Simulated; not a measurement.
**K2C: a trial structure relaxed**

The task: take a trial cell of K2C to zero force and stress.

Method: DFT PBE, scalar-relativistic, plane waves, PAW.

## (1) The starting structure

The structure is trigonal, space group P3m1 (No. 156). The conventional cell has a = 4.676 Å, b = 4.676 Å, c = 7.635 Å, α = 90.00°, β = 90.00°, γ = 120.00°. K (site symmetry 3m) is surrounded by 1 C at 2.86 Å. Around K (site symmetry 3m) lie 3 C at 2.86 Å. Around C (site symmetry 3m) lie 4 K at 2.86 Å.

Structure file:

```
CELL_PARAMETERS angstrom
4.67565 0.00000 0.00000
-2.33783 4.04923 0.00000
0.00000 0.00000 7.63534
ATOMIC_POSITIONS crystal
K 0.33333 0.66667 0.00000
K 0.66667 0.33333 0.50000
C 0.33333 0.66667 0.37500
```

The cell is invented: ordered vacancies on the anion sites of wurtzite (P3m1, No. 156). Lengths come from tabulated atomic sizes and are only a guess.

## (2) A first look at the guess

The input, input.yaml:

```yaml
crystal:
  lattice:
    - [4.67565359, 0.0, 0.0]
    - [-2.3378268, 4.04923479, 0.0]
    - [0.0, 0.0, 7.63534232]
  atoms:
    - { symbol: K, position: [0.33333333, 0.66666667, 0.0] }
    - { symbol: K, position: [0.66666667, 0.33333333, 0.5] }
    - { symbol: C, position: [0.33333333, 0.66666667, 0.375] }
basis:
  ecutwfc: 420
kpoints:
  mp_grid: { grid: [6, 6, 2] }
hamiltonian:
  xc: pbe
scf:
  occupations: { method: gaussian, width: 0.1 }
  lower_state_search: "off"
output:
  forces: true
  stress: true
  eigenvalues: true
```

Launch:

```
dft run input.yaml --threads 1 --pin off --max-ram 2048MiB --backend cpu --events-out ev --progress --plain --runs-dir out
```

Standard output (excerpt; [...] marks lines left out):

```text
[...]
SCF converged after 10 iterations
Free energy (F): -3320.958857 eV
[...]
E sigma→0 (E₀):  -3320.943011 eV
Entropy (-TS):   -0.031693 eV (-10.564 meV/atom)
Fermi energy:    1.477443 eV
[...]
--- Forces (eV/Å), atoms counted from 1 ---
  atom   1  K      0.00000000     0.00000000     0.22313564
  atom   2  K     -0.00000000     0.00000000    -0.19115301
  atom   3  C      0.00000000     0.00000000    -0.03194052
[...]
--- Stress (GPa, compression-positive) ---
       -0.168669      -0.000000      -0.000000
       -0.000000      -0.168669      -0.000000
       -0.000000      -0.000000      -1.567311
  P = ⅓ Tr σ = -0.6349 GPa (-6.349 kbar)
--- Band table (eV; the first three rows and the last of 14) ---
  k-point 0: bands = ["-30.1708", "-28.6738", "-13.6862", "-13.6862", "-13.5749", "-12.2778", "-12.1301", "-12.1301", "-6.6522", "0.6591", "1.0407", "1.6330", "1.6330", "4.0902", "5.4429"]
[...]
```

Run time: 1.7 s. Hardware: 1 thread of Intel Xeon 6975P-C (Granite Rapids), shared host; peak memory 0.38 GiB.

From the probe: pressure -0.6 GPa, largest force 0.22 eV/Å, gap on this mesh none (metal). The coarse relaxation is skipped.

## (3) Spin check on a coarse mesh

input.yaml, as its differences from that of step 2:

```diff
@@ -8,3 +8,3 @@
     - { symbol: K, position: [0.66666667, 0.33333333, 0.5] }
-    - { symbol: C, position: [0.33333333, 0.66666667, 0.375] }
+    - { symbol: C, position: [0.33333333, 0.66666667, 0.375], spin: 1.0 }
 basis:
@@ -22 +22,4 @@
   eigenvalues: true
+  populations: true
+magnetization:
+  spin_polarized: true
```

Launch:

```
dft run input.yaml --threads 1 --pin off --max-ram 2048MiB --backend cpu --events-out ev --progress --plain --runs-dir out
```

Standard output (excerpt; [...] marks lines left out):

```text
[...]
SCF converged after 13 iterations
Magnetization: 2.5451 μB (12.2726 up, 9.7274 down)
Absolute magnetization: 2.8282 μB (∫|ρ↑−ρ↓|, with the PAW one-centre terms)
Spin contamination: 0.1822 ħ² per cell (⟨S²⟩ above its minimum at these occupations)
Per-site moments (μB) at R_I (Å): [(0.014167489945054408, 1.1810920151250002), (0.05941773159547314, 1.181087618060011), (1.9820771424651324, 1.181087618060011)]
[...]
  P = ⅓ Tr σ = 0.0828 GPa (0.828 kbar)
--- Band table (eV; the first three rows and the last of 28) ---
  k-point 0 ↑: bands = ["-29.9649", "-28.9644", "-13.4537", "-13.4537", "-13.4320", "-12.5423", "-12.4310", "-12.4310", "-7.7773", "0.0842", "0.6125", "0.6125", "0.9162", "4.0612", "5.2233", "6.4136"]
[...]
--- Löwdin populations: 3 sites ---
  site symbol       q [e]    m [muB]
     0      K      8.6723    -0.1181
     1      K      8.3703    -0.0284
     2      C      4.8215     2.6536
  spilling = 0.006177 (of n_electrons = 22.000000)
```

Wall time 7.4 s (1 thread of Intel Xeon 6975P-C (Granite Rapids), shared host); peak memory 0.38 GiB.

Site by site:

```
atom  moment in the atom's sphere (μB)  Löwdin electrons
  K1                              0.01              8.67
  K2                              0.06              8.37
  C3                              1.98              4.82
```

The same cell is solved with trial moments on C. The largest site moment that stays is 1.98 μB and the cell's total 2.55 μB. The workflow keeps spin only above 0.25 μB on a site, so spin is kept from here on.

(Part 1 of 3 ends here.)
